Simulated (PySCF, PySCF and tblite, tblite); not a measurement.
# C₆H₅BBrCl: telling isomers apart by computed NMR, part 2 of 4

PySCF and tblite. Atoms count from 0. Earlier steps stand in the parts before.

### Step 7. Shieldings, isomer A, conformer 4: PBE0/pcSseg-1

The job: settings as JSON, then the geometry in Å.

```
{"job": {"xc": "PBE0", "basis": "pcSseg-1", "kind": "nmr", "pop": false}, "charge": 0, "multiplicity": 1}
C     -3.068156    -0.035839     0.891165
C     -2.446301     0.231210    -0.256923
C     -1.021704     0.188240    -0.484953
C     -0.078918    -0.049287     0.448281
C      1.281924    -0.077632     0.143640
C      2.470192    -0.103193    -0.116394
B      3.932192    -0.137949    -0.406400
Cl     4.532564     0.219435    -1.988445
Br     5.151878    -0.576319     0.974972
H     -4.139780     0.019193     0.971763
H     -2.541235    -0.321785     1.785451
H     -3.038673     0.502920    -1.121303
H     -0.698760     0.368753    -1.502508
H     -0.335901    -0.228220     1.483640
```

What it wrote:

```text
coarse grid: 62272 points
cycle   1  E = -3289.7010925373  dE =  1.461e-01  |g| = 7.800e-01  |ddm| = 4.253e+00
cycle   2  E = -3289.7042110071  dE = -3.118e-03  |g| = 5.225e-01  |ddm| = 8.787e-01
cycle   3  E = -3289.7449548331  dE = -4.074e-02  |g| = 1.682e-01  |ddm| = 5.244e-01
cycle   4  E = -3289.7499904789  dE = -5.036e-03  |g| = 8.543e-02  |ddm| = 1.806e-01
cycle   5  E = -3289.7517754331  dE = -1.785e-03  |g| = 2.216e-02  |ddm| = 8.230e-02
cycle   6  E = -3289.7519037575  dE = -1.283e-04  |g| = 5.191e-03  |ddm| = 2.838e-02
cycle   7  E = -3289.7519105634  dE = -6.806e-06  |g| = 1.699e-03  |ddm| = 6.950e-03
final grid: 130136 points
cycle   8  E = -3289.7519405006  dE =  1.501e-06  |g| = 2.901e-03  |ddm| = 5.116e-03
cycle   9  E = -3289.7519354066  dE =  5.094e-06  |g| = 5.156e-03  |ddm| = 7.516e-03
cycle  10  E = -3289.7519428231  dE = -7.417e-06  |g| = 3.753e-04  |ddm| = 4.899e-03
cycle  11  E = -3289.7519428595  dE = -3.637e-08  |g| = 8.799e-05  |ddm| = 3.983e-04
cycle  12  E = -3289.7519428615  dE = -1.969e-09  |g| = 1.423e-05  |ddm| = 8.163e-05
cycle  13  E = -3289.7519428615  dE = -4.820e-11  |g| = 2.798e-06  |ddm| = 1.474e-05
converged SCF energy = -3289.7519428615

GIAO shielding tensors (ppm)
atom      isotropic    diamagn.    paramagn.     s11        s22        s33       span
  0 C       58.438     255.072    -196.633    -57.791     58.456    174.650    232.442
  1 C       47.908     253.468    -205.560    -71.031     51.465    163.289    234.320
  2 C       30.353     257.179    -226.825    -92.342     31.362    152.040    244.382
  3 C       74.092     265.839    -191.747    -26.419     80.938    167.757    194.176
  4 C       60.741     255.327    -194.586    -16.381      0.988    197.616    213.997
  5 C       76.506     262.037    -185.531      0.163     14.824    214.530    214.367
  6 B       54.033     194.353    -140.320     26.161     40.179     95.758     69.597
  7 Cl     649.774    1146.201    -496.427    347.378    703.826    898.118    550.741
  8 Br    2065.073    3121.338   -1056.265   1402.340   2363.097   2429.780   1027.441
  9 H       25.833      26.752      -0.920     23.596     25.138     28.764      5.168
 10 H       25.188      32.232      -7.043     22.661     24.047     28.857      6.196
 11 H       25.126      29.245      -4.119     23.341     24.131     27.905      4.564
 12 H       24.603      33.614      -9.011     21.448     22.986     29.377      7.929
 13 H       25.049      33.503      -8.453     21.273     24.753     29.122      7.848
```

Run time: 33 s. Hardware: 1 thread of Arm Neoverse V1, shared host; peak memory 1.1 GiB.

In short: HOMO -7.05 eV, LUMO -2.88 eV; dipole 4.20 D.

### Step 8. Averages, isomer A: properties at PBE0/pcSseg-1

The job: settings as JSON, then the geometry in Å.

```
{"job": {"study": "conf", "smiles": "C=C/C=C/C#CB(Cl)Br", "search": {"seed": 5503, "n_embed": 60, "ff_keep": 14, "window": 2.5, "nmax": 5, "temps": [250, 298.15, 350], "t_ref": 298.15, "order": 0.002}, "level": {"nmr": {"xc": "PBE0", "basis": "pcSseg-1"}}, "kind": "conf"}, "charge": 0, "multiplicity": 1}
C     -3.371618     0.332782    -0.197036
C     -2.321508    -0.412343     0.145998
C     -0.962194    -0.011442    -0.087374
C      0.101170    -0.766132     0.252737
C      1.415560    -0.361143     0.019623
C      2.563071    -0.010169    -0.180871
B      3.955199     0.454777    -0.441277
Cl     5.316001    -0.537055    -0.049926
Br     4.237606     2.161990    -1.213917
H     -4.382091     0.012588    -0.011898
H     -3.249830     1.290292    -0.676170
H     -2.467790    -1.371823     0.625758
H     -0.803745     0.948303    -0.561907
H     -0.030508    -1.731098     0.727429
```

What it wrote:

```text
conformer  sym    E(xTB)   E(DFT)   G(298.15 K)  weight  dipole/D
    1     Cs      0.000    0.000    0.000   0.5028    4.205
    2     Cs      0.103    0.010    0.011   0.4931    4.188
    3     C1      1.994    3.605    3.242   0.0021    4.213
    4     C1      2.070    3.614    3.288   0.0020    4.201

mean shielding (ppm) by class
class atoms           250 K   298.15 K      350 K
  0 C  0             51.659     51.678     51.716
  1 C  1             42.293     42.308     42.339
  2 C  2             24.078     24.093     24.124
  3 C  3             69.714     69.726      69.75
  4 C  4             60.878     60.877     60.876
  5 C  5             77.253     77.251     77.247
  6 B  6             53.974     53.974     53.974
  7 Cl 7              650.1    650.103    650.107
  8 Br 8           2062.706   2062.706   2062.708
  9 H  9             25.799     25.799     25.799
 10 H  10            25.736     25.734     25.731
 11 H  11            24.913     24.913     24.915
 12 H  12            24.415     24.415     24.416
 13 H  13            25.662      25.66     25.657
```

The search (ETKDG and KDG, UFF, GFN2-xTB) embedded 60 structures, kept 5 distinct ones after the force field and 4 after xTB; 4 were carried on (window 2.5 kcal/mol at the search's own energies). Energies: PBE0/pcSseg-1 with D3(BJ).

The conformers at 298 K:

```
no.  group  mirror pair  ΔE xTB  ΔE DFT    ΔG  weight (%)  μ (D)  C0–C1–C2–C3 (°)     A, B, C (GHz)
  1     Cs           no    0.00    0.00  0.00        50.3   4.21             -180  1.71, 0.30, 0.26
  2     Cs           no    0.10    0.01  0.01        49.3   4.19             -180  2.11, 0.28, 0.25
  3     C1           no    1.99    3.60  3.24         0.2   4.21               -5  1.83, 0.30, 0.26
  4     C1           no    2.07    3.61  3.29         0.2   4.20               -4  1.98, 0.29, 0.25
```

Energies in kcal/mol. ΔG holds xTB vibrations and rotation, symmetry numbers and mirror pairs.

Weights (%) by temperature:

```
no.  250 K  298 K  350 K
  1   50.3   50.3   50.1
  2   49.5   49.3   48.9
  3    0.1    0.2    0.5
  4    0.1    0.2    0.5
```

How the weights hang on the way they are made:

```
                                  scheme    1   2   3   4  mean μ (D)
                         DFT free energy   50  49   0   0        4.20
            DFT energy, symmetry counted   50  49   0   0        4.20
                        DFT energy alone   50  49   0   0        4.20
            xTB energy, symmetry counted   52  44   2   2        4.20
                         xTB free energy   51  43   3   3        4.20
                   lowest conformer only  100   0   0   0        4.21
                           equal weights   25  25  25  25        4.20
conformers found from three starts alone   50  50   0   0        4.20
```

Shifts against references run at the same level ($^{79}$Br HBr 2622, $^{1}$H TMS 31.72, $^{11}$B BF3·OEt2 100.1, $^{35}$Cl HCl 950, $^{13}$C TMS 186.9 ppm of shielding), by class of atoms, at 298 K:

```
atoms                         environment  no. 1  no. 2  no. 3  average
   C2                           alkene CH  163.3  162.4  157.5    162.8
   C1                           alkene CH  144.7  144.6  139.0    144.6
   C0                terminal =CH2 carbon  135.3  135.3  128.4    135.2
   C4                       alkyne carbon  126.2  125.9  126.3    126.0
   C3                           alkene CH  117.2  117.2  112.9    117.2
   C5                       alkyne carbon  109.7  109.7  110.4    109.7
  H12            hydrogen on an alkene CH   7.34   7.27   7.18     7.30
  H11            hydrogen on an alkene CH   6.81   6.80   6.60     6.80
  H13            hydrogen on an alkene CH   6.04   6.07   6.65     6.06
  H10  hydrogen on a terminal =CH2 carbon   5.98   5.98   6.54     5.98
   H9  hydrogen on a terminal =CH2 carbon   5.92   5.92   5.88     5.92
   B6           boron bonded to C, Br, Cl   46.1   46.1   46.0     46.1
  Cl7                chlorine bonded to B    299    300    298      300
  Br8                 bromine bonded to B    560    558    560      559
```

Effective distances for nuclear Overhauser effects, ⟨r⁻⁶⟩^(−1/6) over all pairs of two classes (Å): H9···H10 1.83; H9···H11 2.45; H11···H13 2.47; H10···H12 2.48; H10···H11 3.06; H12···H13 3.07; H11···H12 3.08; H9···H12 3.74.

### Step 9. GFN2-xTB relaxation, isomer B, conformer 1

The job: settings as JSON, then the geometry in Å.

```
{"job": {"xc": "GFN2-xTB", "basis": "xTB", "kind": "relax"}, "charge": 0, "multiplicity": 1}
C     -2.635700     0.518500     1.192900
C     -1.454000     0.210800     0.693400
C     -0.976600    -1.199800     0.673600
C      0.204400    -1.561100     0.180100
C      1.160700    -0.636400    -0.342400
C      1.955000     0.147700    -0.802200
B      2.971400     1.152500    -1.374100
Cl     4.513400     0.545700    -2.181200
Br     2.539400     3.096900    -1.388700
H     -3.314500    -0.240500     1.586500
H     -2.970200     1.552500     1.208200
H     -0.822900     0.999500     0.328000
H     -1.645900    -1.968100     1.065400
H      0.474900    -2.618700     0.197200
```

What it wrote:

```text
step      E/eV     max force
  0    -685.94480    2.370
  1    -686.01340    4.170
  2    -686.15264    1.282
  3    -686.23750    1.069
  4    -686.27433    0.731
  5    -686.28220    0.268
  6    -686.28661    0.360
  7    -686.28952    0.177
  8    -686.29094    0.114
  9    -686.29213    0.138
 10    -686.29287    0.093
 11    -686.29344    0.056
 12    -686.29396    0.064
 13    -686.29432    0.057
 14    -686.29447    0.030
 15    -686.29447    0.030
 16    -686.29452    0.050
 17    -686.29463    0.029
 18    -686.29468    0.022
 19    -686.29472    0.018
 20    -686.29478    0.015
 21    -686.29480    0.013
 22    -686.29483    0.016
 23    -686.29487    0.021
 24    -686.29493    0.027
 25    -686.29499    0.023
 26    -686.29503    0.017
 27    -686.29507    0.021
 28    -686.29510    0.018
 29    -686.29513    0.014
 30    -686.29515    0.013
 31    -686.29516    0.012
 32    -686.29518    0.012
 33    -686.29520    0.018
 34    -686.29523    0.020
 35    -686.29526    0.018
 36    -686.29528    0.009
 37    -686.29529    0.007
 38    -686.29529    0.009
 39    -686.29531    0.014
 40    -686.29532    0.018
 41    -686.29535    0.017
 42    -686.29537    0.013
 43    -686.29539    0.012
 44    -686.29541    0.013
 45    -686.29542    0.010
 46    -686.29543    0.007
 47    -686.29544    0.006
 48    -686.29545    0.011
 49    -686.29546    0.012
 50    -686.29546    0.010
 51    -686.29547    0.009
 52    -686.29548    0.011
 53    -686.29550    0.015
 54    -686.29552    0.016
 55    -686.29554    0.011
 56    -686.29556    0.010
 57    -686.29557    0.013
 58    -686.29558    0.018
 59    -686.29561    0.020
 60    -686.29563    0.014
 61    -686.29566    0.013
 62    -686.29568    0.011
 63    -686.29569    0.013
 64    -686.29571    0.011
 65    -686.29571    0.008
 66    -686.29572    0.007
 67    -686.29573    0.010
 68    -686.29574    0.011
 69    -686.29575    0.008
 70    -686.29575    0.003
```

Gain 0.351 eV; displacement 0.08 Å root mean square.

**GFN2-xTB relaxation, isomer B, conformer 2**

The job: settings as JSON, then the geometry in Å.

```
{"job": {"xc": "GFN2-xTB", "basis": "xTB", "kind": "relax"}, "charge": 0, "multiplicity": 1}
C     -2.710200     0.963100     0.593300
C     -1.516800     0.462800     0.351300
C     -1.248800    -0.994900     0.494900
C     -0.066100    -1.546800     0.260900
C      1.097900    -0.801900    -0.114500
C      2.066500    -0.168400    -0.451700
B      3.305700     0.644600    -0.868500
Cl     3.174000     2.467600    -1.103300
Br     5.096300    -0.252500    -0.972800
H     -3.551900     0.331500     0.890100
H     -2.889500     2.028600     0.491900
H     -0.718700     1.129300     0.073700
H     -2.082600    -1.637300     0.792600
H      0.043300    -2.626100     0.383900
```

What it wrote:

```text
step      E/eV     max force
  0    -685.90658    2.538
  1    -685.97002    4.515
  2    -686.12738    1.339
  3    -686.21760    1.045
  4    -686.26215    0.872
  5    -686.27167    0.277
  6    -686.27602    0.358
  7    -686.27950    0.184
  8    -686.28096    0.117
  9    -686.28214    0.121
 10    -686.28286    0.085
 11    -686.28340    0.054
 12    -686.28389    0.058
 13    -686.28423    0.049
 14    -686.28438    0.029
 15    -686.28438    0.029
 16    -686.28442    0.046
 17    -686.28453    0.030
 18    -686.28457    0.028
 19    -686.28461    0.020
 20    -686.28468    0.015
 21    -686.28470    0.015
 22    -686.28473    0.016
 23    -686.28478    0.019
 24    -686.28484    0.024
 25    -686.28490    0.025
 26    -686.28495    0.017
 27    -686.28499    0.017
 28    -686.28503    0.016
 29    -686.28506    0.016
 30    -686.28508    0.011
 31    -686.28509    0.011
 32    -686.28511    0.011
 33    -686.28513    0.015
 34    -686.28515    0.015
 35    -686.28516    0.009
 36    -686.28517    0.006
 37    -686.28517    0.005
 38    -686.28518    0.008
 39    -686.28518    0.009
 40    -686.28519    0.008
 41    -686.28520    0.007
 42    -686.28521    0.008
 43    -686.28521    0.009
 44    -686.28522    0.008
 45    -686.28523    0.006
 46    -686.28523    0.006
 47    -686.28523    0.007
 48    -686.28524    0.008
 49    -686.28524    0.007
 50    -686.28524    0.005
 51    -686.28525    0.006
 52    -686.28525    0.008
 53    -686.28526    0.010
 54    -686.28527    0.010
 55    -686.28528    0.008
 56    -686.28528    0.007
 57    -686.28529    0.010
 58    -686.28530    0.012
 59    -686.28531    0.009
 60    -686.28532    0.007
 61    -686.28533    0.008
 62    -686.28534    0.010
 63    -686.28535    0.010
 64    -686.28536    0.006
 65    -686.28536    0.006
 66    -686.28537    0.007
 67    -686.28537    0.010
 68    -686.28538    0.008
 69    -686.28538    0.005
 70    -686.28539    0.005
 71    -686.28539    0.004
 72    -686.28539    0.005
 73    -686.28539    0.004
```

Gain 0.379 eV; displacement 0.07 Å root mean square.

**GFN2-xTB relaxation, isomer B, conformer 3**

The job: settings as JSON, then the geometry in Å.

```
{"job": {"xc": "GFN2-xTB", "basis": "xTB", "kind": "relax"}, "charge": 0, "multiplicity": 1}
C     -1.730300     0.757100    -0.167700
C     -1.699200    -0.395800    -0.830600
C     -1.076000    -1.633000    -0.263500
C      0.065800    -1.682200     0.407800
C      0.917300    -0.552400     0.653000
C      1.625400     0.402500     0.833300
B      2.527400     1.626000     1.071500
Cl     1.826000     3.323200     0.937800
Br     4.500100     1.375900     1.326100
H     -1.325800     0.871000     0.829100
H     -2.242400     1.607900    -0.614200
H     -2.224500    -0.482300    -1.761900
H     -1.588100    -2.562400    -0.484300
H      0.423600    -2.656000     0.752500
```

What it wrote:

```text
step      E/eV     max force
  0    -685.78625    2.805
  1    -685.81830    5.074
  2    -685.99671    1.233
  3    -686.07636    0.969
  4    -686.12155    0.982
  5    -686.13269    0.295
  6    -686.13764    0.323
  7    -686.14222    0.199
  8    -686.14429    0.133
  9    -686.14622    0.133
 10    -686.14734    0.145
 11    -686.14825    0.099
 12    -686.14900    0.088
 13    -686.14961    0.063
 14    -686.14995    0.042
 15    -686.15016    0.047
 16    -686.15044    0.042
 17    -686.15079    0.066
 18    -686.15122    0.064
 19    -686.15171    0.060
 20    -686.15222    0.071
 21    -686.15276    0.074
 22    -686.15340    0.074
 23    -686.15426    0.109
 24    -686.15542    0.124
 25    -686.15684    0.106
 26    -686.15839    0.089
 27    -686.15987    0.082
 28    -686.16113    0.086
 29    -686.16221    0.103
 30    -686.16331    0.110
 31    -686.16453    0.116
 32    -686.16492    0.141
 33    -686.16632    0.087
 34    -686.16684    0.069
 35    -686.16757    0.049
 36    -686.16816    0.062
 37    -686.16909    0.085
 38    -686.16970    0.073
 39    -686.17034    0.056
 40    -686.17077    0.049
 41    -686.17129    0.059
 42    -686.17165    0.057
 43    -686.17202    0.056
 44    -686.17228    0.045
 45    -686.17287    0.051
 46    -686.17327    0.063
 47    -686.17410    0.072
 48    -686.17477    0.070
 49    -686.17546    0.079
 50    -686.17577    0.123
 51    -686.17635    0.061
 52    -686.17673    0.042
 53    -686.17745    0.043
 54    -686.17774    0.046
 55    -686.17797    0.032
 56    -686.17797    0.033
 57    -686.17805    0.033
 58    -686.17824    0.140
 59    -686.17838    0.043
 60    -686.17843    0.028
 61    -686.17851    0.022
 62    -686.17857    0.034
 63    -686.17863    0.034
 64    -686.17869    0.023
 65    -686.17874    0.018
 66    -686.17878    0.015
 67    -686.17881    0.016
 68    -686.17885    0.017
 69    -686.17888    0.014
 70    -686.17890    0.012
 71    -686.17891    0.011
 72    -686.17893    0.010
 73    -686.17895    0.011
 74    -686.17896    0.008
 75    -686.17897    0.006
 76    -686.17898    0.008
 77    -686.17899    0.010
 78    -686.17900    0.010
 79    -686.17901    0.009
 80    -686.17903    0.009
 81    -686.17904    0.011
 82    -686.17905    0.015
 83    -686.17907    0.013
 84    -686.17908    0.007
 85    -686.17909    0.007
 86    -686.17909    0.009
 87    -686.17910    0.010
 88    -686.17911    0.006
 89    -686.17912    0.005
 90    -686.17912    0.006
 91    -686.17913    0.008
 92    -686.17914    0.007
 93    -686.17914    0.008
 94    -686.17915    0.006
 95    -686.17916    0.006
 96    -686.17916    0.006
 97    -686.17916    0.006
 98    -686.17917    0.005
 99    -686.17918    0.007
100    -686.17919    0.011
101    -686.17920    0.013
102    -686.17922    0.011
103    -686.17924    0.011
104    -686.17925    0.011
105    -686.17927    0.013
106    -686.17929    0.014
107    -686.17932    0.012
108    -686.17934    0.011
109    -686.17935    0.008
110    -686.17937    0.010
111    -686.17938    0.010
112    -686.17939    0.012
113    -686.17941    0.015
114    -686.17943    0.014
115    -686.17945    0.012
116    -686.17948    0.013
117    -686.17950    0.011
118    -686.17953    0.013
119    -686.17955    0.016
120    -686.17958    0.018
121    -686.17961    0.017
122    -686.17964    0.020
123    -686.17967    0.049
124    -686.17969    0.025
125    -686.17971    0.017
126    -686.17972    0.036
127    -686.17974    0.009
128    -686.17975    0.008
129    -686.17976    0.008
130    -686.17976    0.006
131    -686.17977    0.005
132    -686.17977    0.004
```

The energy fell by 0.394 eV, and the atoms moved 0.40 Å (root mean square).

### Step 10. Shieldings, isomer B, conformer 1: PBE0/pcSseg-1

The job: settings as JSON, then the geometry in Å.

```
{"job": {"xc": "PBE0", "basis": "pcSseg-1", "kind": "nmr", "pop": false}, "charge": 0, "multiplicity": 1}
C     -2.622933     0.540978     1.190594
C     -1.434410     0.192068     0.699742
C     -0.970488    -1.168352     0.664671
C      0.224971    -1.548478     0.168451
C      1.152309    -0.652603    -0.367395
C      1.968565     0.119116    -0.835002
B      2.923641     1.118341    -1.392071
Cl     4.439037     0.638992    -2.070601
Br     2.457962     2.956457    -1.351872
H     -3.305969    -0.190416     1.591975
H     -2.951198     1.565288     1.206141
H     -0.763132     0.940751     0.300337
H     -1.636416    -1.921910     1.064219
H      0.517382    -2.590706     0.167574
```

What it wrote:

```text
coarse grid: 62272 points
cycle   1  E = -3289.7071810887  dE =  1.457e-01  |g| = 7.790e-01  |ddm| = 4.225e+00
cycle   2  E = -3289.7096797118  dE = -2.499e-03  |g| = 5.226e-01  |ddm| = 8.243e-01
cycle   3  E = -3289.7505029579  dE = -4.082e-02  |g| = 1.690e-01  |ddm| = 5.273e-01
cycle   4  E = -3289.7556839885  dE = -5.181e-03  |g| = 8.596e-02  |ddm| = 1.824e-01
cycle   5  E = -3289.7574740265  dE = -1.790e-03  |g| = 2.296e-02  |ddm| = 8.113e-02
cycle   6  E = -3289.7576089370  dE = -1.349e-04  |g| = 5.174e-03  |ddm| = 2.712e-02
cycle   7  E = -3289.7576151433  dE = -6.206e-06  |g| = 2.049e-03  |ddm| = 7.362e-03
final grid: 130136 points
cycle   8  E = -3289.7575964835  dE =  2.983e-06  |g| = 3.795e-03  |ddm| = 6.768e-03
cycle   9  E = -3289.7575851132  dE =  1.137e-05  |g| = 7.271e-03  |ddm| = 1.197e-02
cycle  10  E = -3289.7576006951  dE = -1.558e-05  |g| = 5.144e-04  |ddm| = 7.964e-03
cycle  11  E = -3289.7576007637  dE = -6.856e-08  |g| = 9.998e-05  |ddm| = 4.867e-04
cycle  12  E = -3289.7576007663  dE = -2.573e-09  |g| = 1.395e-05  |ddm| = 9.156e-05
cycle  13  E = -3289.7576007663  dE = -5.275e-11  |g| = 3.754e-06  |ddm| = 1.524e-05
converged SCF energy = -3289.7576007663

GIAO shielding tensors (ppm)
atom      isotropic    diamagn.    paramagn.     s11        s22        s33       span
  0 C       51.730     252.905    -201.175    -58.033     52.214    161.010    219.042
  1 C       43.588     255.614    -212.026    -72.096     38.867    163.993    236.089
  2 C       25.072     257.148    -232.076    -95.002     23.449    146.769    241.772
  3 C       72.425     259.321    -186.897    -18.602     79.000    156.876    175.478
  4 C       63.802     259.198    -195.396    -15.520      7.087    199.839    215.359
  5 C       73.292     262.696    -189.404     -5.631     15.564    209.944    215.575
  6 B       53.758     193.920    -140.162     27.701     38.081     95.491     67.790
  7 Cl     652.657    1144.768    -492.112    349.753    704.730    903.487    553.734
  8 Br    2058.723    3124.043   -1065.320   1398.913   2374.855   2402.402   1003.489
  9 H       25.734      29.809      -4.075     22.550     25.240     29.413      6.863
 10 H       25.683      29.806      -4.123     23.007     24.742     29.301      6.294
 11 H       24.081      33.853      -9.772     21.169     21.442     29.631      8.462
 12 H       24.684      32.080      -7.396     21.893     24.016     28.143      6.250
 13 H       25.765      29.838      -4.072     22.112     26.971     28.214      6.103
```

Run time: 33 s. Hardware: 1 thread of Arm Neoverse V1, shared host; peak memory 1.1 GiB.

Key values: HOMO -7.09 eV, LUMO -2.77 eV; dipole 3.71 D.

[end of part 2 of 4]
